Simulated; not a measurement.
# Cl2F2Zr: molecular dynamics

The plan is to follow the molecule's vibrations and see whether its bonds hold. The start is relaxed first. Runs: 40 steps of 6 fs at constant energy, with velocities drawn for 300 K; 250 steps of 2 fs under a Langevin thermostat, set from 1000 K to 10 K by a schedule.

Program: an electronic-structure code. Level of theory: RKS PBE0-D4/def2-SVP. These are calculated values, not measurements.

## (1) The starting structure

Bond lengths: Zr1–F2 1.980 Å, Zr1–F3 1.980 Å, Zr1–Cl4 2.518 Å, Zr1–Cl5 2.518 Å. Angles: F2–Zr1–F3 109.4°, F2–Zr1–Cl4 109.5°, F2–Zr1–Cl5 109.5°, F3–Zr1–Cl4 109.5°, F3–Zr1–Cl5 109.5°, Cl4–Zr1–Cl5 109.5°.

Coordinates:

```xyz
5

Zr    0.0000    0.0000    0.0000
F     0.0000    0.0000    1.9800
F     1.8671    0.0000   -0.6593
Cl   -1.1869    2.0563   -0.8392
Cl   -1.1869   -2.0563   -0.8392
```

## (2) Preparing the start

Contents of input.yaml:

```yaml
crystal:
  periodic: [false, false, false]
  atoms:
    - { symbol: Zr, position_ang: [0.0, 0.0, 0.0] }
    - { symbol: F, position_ang: [0.0, 0.0, 1.98] }
    - { symbol: F, position_ang: [1.8671, 0.0, -0.6593] }
    - { symbol: Cl, position_ang: [-1.1869, 2.0563, -0.8392] }
    - { symbol: Cl, position_ang: [-1.1869, -2.0563, -0.8392] }
basis:
  gaussian: { orbitals: def2-SVP }
hamiltonian:
  xc: pbe0
  dispersion: d4
relax:
  f_tol: 0.02
  max_steps: 40
```

Run with:

```sh
> dft run input.yaml --threads 2 --pin off --max-ram 3072MiB --backend cpu --events-out ev --progress --plain --runs-dir out
```

Output, shortened:

```text
Warning: RAYON_NUM_THREADS=2 ignored (pool sized by the plan → 2); use --threads N
[...]
Functional definition: PBE0
[...]
969 factors; integrals over basis functions are off by at most 3.3e-4 eV
[...]
mean field -31742.00711911 eV, -1166.4972461221 hartree, gradient 6.1e-5 eV, S^2 0.000000; 0 other end points of the search recorded, 0 dependent functions left out
[...]
reference -31742.00717905 eV, -1166.4972483250 hartree; 32, 32 occupied and 63, 63 virtual orbitals, 969 factors
relax step   1: F+E_penalty+E_count = -31742.12146341 eV  Δ(F+E_penalty+E_count) = +0.000e0 eV  max|allowed force component| = 2.630e0 eV/Å  Δτ_max = 0.0000 Å  (30 SCF iters, accepted)
[...]
relax step   3: F+E_penalty+E_count = -31742.87506886 eV  Δ(F+E_penalty+E_count) = -3.525e-2 eV  max|allowed force component| = 7.794e-2 eV/Å  Δτ_max = 0.0305 Å  (33 SCF iters, accepted)
[...]
relax step   4: F+E_penalty+E_count = -31742.87528763 eV  Δ(F+E_penalty+E_count) = -2.188e-4 eV  max|allowed force component| = 6.117e-3 eV/Å  Δτ_max = 0.0022 Å  (25 SCF iters, accepted)
969 factors; integrals over basis functions are off by at most 3.4e-4 eV
mean field -31742.75106259 eV, -1166.5245855407 hartree, gradient 1.0e-5 eV, S^2 0.000000; 1 other end points of the search recorded, 0 dependent functions left out
[...]
reference -31742.75112207 eV, -1166.5245877267 hartree; 32, 32 occupied and 63, 63 virtual orbitals, 969 factors
Total energy: -31742.87534711 eV, -1166.5291529127 hartree
Atom 0 at    -0.023596     0.000000    -0.016561 Å, force     0.005636    -0.000000     0.003891 eV/Å
Atom 1 at    -0.010357    -0.000000     1.867775 Å, force    -0.000229    -0.000000    -0.006117 eV/Å
Atom 2 at     1.757547     0.000000    -0.631745 Å, force    -0.005976     0.000000     0.001851 eV/Å
Atom 3 at    -1.115147     1.914368    -0.788585 Å, force     0.000285     0.000036     0.000188 eV/Å
Atom 4 at    -1.115147    -1.914368    -0.788585 Å, force     0.000285    -0.000036     0.000188 eV/Å
Dipole moment:     0.020326     0.000000     0.014368 e Å
```

Run time: 14 s. Hardware: 2 threads of AMD EPYC 7R43 (Zen 3), shared host; peak memory 0.22 GiB.

The steps of the relaxation:

```
step  energy from step 1 (eV)  largest force component (eV/Å)
   1                   0.0000                          2.6295
   2                  -0.7184                          0.7904
   3                  -0.7536                          0.0779
   4                  -0.7538                          0.0061
```

Step 1 is the start.

After: Bond lengths: Zr1–F2 1.884 Å, Zr1–F3 1.884 Å, Zr1–Cl4 2.335 Å, Zr1–Cl5 2.335 Å. Angles: F2–Zr1–F3 108.7°, F2–Zr1–Cl4 109.5°, F2–Zr1–Cl5 109.5°, F3–Zr1–Cl4 109.5°, F3–Zr1–Cl5 109.5°, Cl4–Zr1–Cl5 110.1°.

## (3) Run 1

40 steps of 6 fs at constant energy, with velocities drawn for 300 K, from the relaxed start.

Contents of input.yaml:

```yaml
crystal:
  periodic: [false, false, false]
  atoms:
    - { symbol: Zr, position_ang: [-0.023596, 0.0, -0.016561] }
    - { symbol: F, position_ang: [-0.010357, 0.0, 1.867775] }
    - { symbol: F, position_ang: [1.757547, 0.0, -0.631745] }
    - { symbol: Cl, position_ang: [-1.115147, 1.914368, -0.788585] }
    - { symbol: Cl, position_ang: [-1.115147, -1.914368, -0.788585] }
basis:
  gaussian: { orbitals: def2-SVP }
hamiltonian:
  xc: pbe0
  dispersion: d4
md:
  timestep: 6.0
  n_steps: 40
  ensemble: nve
  temperature: 300.0
  initial_velocities: maxwell_boltzmann
  seed: 862376
```

Run with:

```sh
> dft run input.yaml --threads 2 --pin off --max-ram 3072MiB --backend cpu --events-out ev --progress --plain --runs-dir out
```

Output, shortened:

```text
Warning: RAYON_NUM_THREADS=2 ignored (pool sized by the plan → 2); use --threads N
[...]
[... 1 set-up line as earlier in the session ...]
[...]
969 factors; integrals over basis functions are off by at most 3.1e-4 eV
[...]
mean field -31742.75106095 eV, -1166.5245854805 hartree, gradient 2.6e-5 eV, S^2 0.000000; 0 other end points of the search recorded, 0 dependent functions left out
[...]
reference -31742.75112043 eV, -1166.5245876664 hartree; 32, 32 occupied and 63, 63 virtual orbitals, 969 factors
md step     0: t =     0.00 fs  T =   300.0 K  F+E_penalty+E_count = -31742.87528599 eV  E_kin = 0.116334 eV  conserved = -31742.75895199 eV  (30 SCF iters)
[...]
md step    10: t =    60.00 fs  T =    44.2 K  F+E_penalty+E_count = -31742.76467118 eV  E_kin = 0.017148 eV  conserved = -31742.74752307 eV  (25 SCF iters, 5 dispersion substeps)
[...]
md step    39: t =   234.00 fs  T =   228.6 K  F+E_penalty+E_count = -31742.84640900 eV  E_kin = 0.088634 eV  conserved = -31742.75777482 eV  (33 SCF iters, 5 dispersion substeps)
[...]
md step    40: t =   240.00 fs  T =    89.0 K  F+E_penalty+E_count = -31742.77980386 eV  E_kin = 0.034505 eV  conserved = -31742.74529870 eV  (29 SCF iters, 5 dispersion substeps)
Total energy: -31742.77986258 eV, -1166.5256439209 hartree
Atom 0 at    -0.040475     0.004384    -0.015322 Å, force    -2.040451     0.203365    -0.400935 eV/Å
Atom 1 at     0.052017     0.011844     1.834084 Å, force    -0.007103    -0.014190     1.076894 eV/Å
Atom 2 at     1.681951    -0.063992    -0.593846 Å, force     2.054720     0.014870    -0.722148 eV/Å
Atom 3 at    -1.116001     1.957844    -0.777497 Å, force     0.094212    -0.146121     0.039683 eV/Å
Atom 4 at    -1.063772    -1.941177    -0.805116 Å, force    -0.101378    -0.057925     0.006506 eV/Å
Dipole moment:     0.059603     0.002882     0.039233 e Å
```

Wall time 1.9 min (2 threads of AMD EPYC 7R43 (Zen 3), shared host); peak memory 0.23 GiB.

## (4) The trajectory

The trajectory, every 3 steps (energies from step 0):

```
time (fs)  T (K)  potential energy change (meV/atom)  total energy change (meV/atom)
      0.0    300                                 0.0                            0.00
     18.0    231                                 5.8                            0.45
     36.0     54                                21.5                            2.46
     54.0     39                                22.7                            2.45
     72.0    150                                12.7                            1.05
     90.0    225                                 6.3                            0.42
    108.0    171                                11.4                            1.40
    126.0     89                                18.9                            2.56
    144.0    170                                11.3                            1.17
    162.0    223                                 6.3                            0.32
    180.0    145                                13.3                            1.29
    198.0     60                                21.2                            2.65
    216.0     82                                19.2                            2.30
    234.0    229                                 5.8                            0.24
    240.0     89                                19.1                            2.73
```

time (fs), T (K) and a bar:
```
      0.0        300 ##############################
     12.0        108 ########
     18.0        231 ######################
     30.0         95 ######
     42.0        169 ###############
     54.0         39 
     60.0         44 #
     72.0        150 #############
     84.0         82 #####
     96.0        202 ###################
    102.0         83 #####
    114.0        281 ############################
    126.0         89 ######
    138.0        266 ##########################
    144.0        170 ###############
    156.0        174 ################
    168.0         94 ######
    180.0        145 ############
    186.0        215 ####################
    198.0         60 ##
    210.0        205 ###################
    222.0         88 ######
    228.0        224 #####################
    240.0         89 ######
```

## (5) Positions and forces

Extended XYZ, with forces in eV/Å:

```xyz
5
time_fs=30.0 T=95 dE=0.0905
Zr   -0.028    0.011   -0.033    1.683   -0.009    0.582
F     0.020   -0.118    1.875   -0.125    0.204   -0.867
F     1.844    0.033   -0.576   -1.589   -0.036    0.321
Cl   -1.139    1.913   -0.822    0.051   -0.080    0.090
Cl   -1.144   -1.894   -0.748   -0.021   -0.078   -0.125
5
time_fs=60.0 T=44 dE=0.1106
Zr    0.003    0.019   -0.029   -2.043   -0.247   -0.462
F     0.016   -0.162    1.811   -0.006    0.124    1.107
F     1.762    0.054   -0.529    1.809    0.006   -0.636
Cl   -1.148    1.898   -0.834    0.071    0.051    0.090
Cl   -1.169   -1.888   -0.735    0.170    0.067   -0.100
5
time_fs=90.0 T=225 dE=0.0314
Zr   -0.006    0.006   -0.027    0.544    0.096    0.245
F    -0.009   -0.121    1.861   -0.022    0.164   -0.276
F     1.818    0.064   -0.582   -0.590   -0.080    0.089
Cl   -1.143    1.889   -0.825    0.059   -0.027    0.089
Cl   -1.164   -1.873   -0.748    0.009   -0.153   -0.147
5
time_fs=120.0 T=186 dE=0.0517
Zr   -0.011   -0.005   -0.013    1.197    0.021    0.249
F    -0.041   -0.010    1.897    0.034    0.006   -0.724
F     1.815    0.047   -0.660   -1.269   -0.090    0.464
Cl   -1.126    1.878   -0.796   -0.026    0.055    0.003
Cl   -1.151   -1.885   -0.792    0.064    0.007    0.007
5
time_fs=150.0 T=64 dE=0.1063
Zr   -0.001   -0.014    0.005   -2.243   -0.074   -0.500
F    -0.050    0.099    1.855    0.122   -0.070    1.128
F     1.688    0.003   -0.677    2.084    0.010   -0.667
Cl   -1.111    1.882   -0.766   -0.030    0.115   -0.075
Cl   -1.120   -1.900   -0.835    0.066    0.020    0.114
5
time_fs=180.0 T=145 dE=0.0665
Zr   -0.037   -0.020    0.003    1.133    0.378    0.235
F    -0.020    0.154    1.909    0.009   -0.275   -0.746
F     1.749   -0.045   -0.713   -0.988    0.045    0.494
Cl   -1.105    1.906   -0.752   -0.023   -0.043   -0.069
Cl   -1.082   -1.913   -0.854   -0.132   -0.105    0.085
5
time_fs=210.0 T=205 dE=0.0402
Zr   -0.051   -0.001   -0.003    0.977   -0.234   -0.143
F     0.028    0.111    1.887   -0.071   -0.146   -0.282
F     1.742   -0.079   -0.669   -0.804    0.138    0.332
Cl   -1.106    1.928   -0.756   -0.069    0.065   -0.085
Cl   -1.067   -1.942   -0.848   -0.033    0.177    0.178
5
time_fs=240.0 T=89 dE=0.0955
Zr   -0.041    0.004   -0.015   -2.041    0.203   -0.401
F     0.052    0.012    1.834   -0.007   -0.014    1.077
F     1.682   -0.064   -0.594    2.055    0.015   -0.722
Cl   -1.116    1.958   -0.777    0.094   -0.146    0.040
Cl   -1.064   -1.941   -0.805   -0.101   -0.058    0.006
```

Reading of run 1. The temperature starts at 300 K and averages 148 K in the second half, where it ranges from 34 to 266 K; a mean near half the start is what vibrations about a minimum give, since they share energy equally between motion and strain. The total energy strays from its start by at most 2.99 meV/atom, 26 % of the mean kinetic energy, which is poor: the step of 6 fs is too long for the fastest motion. No bond forms or breaks.

(Continued in part 2 of 2.)
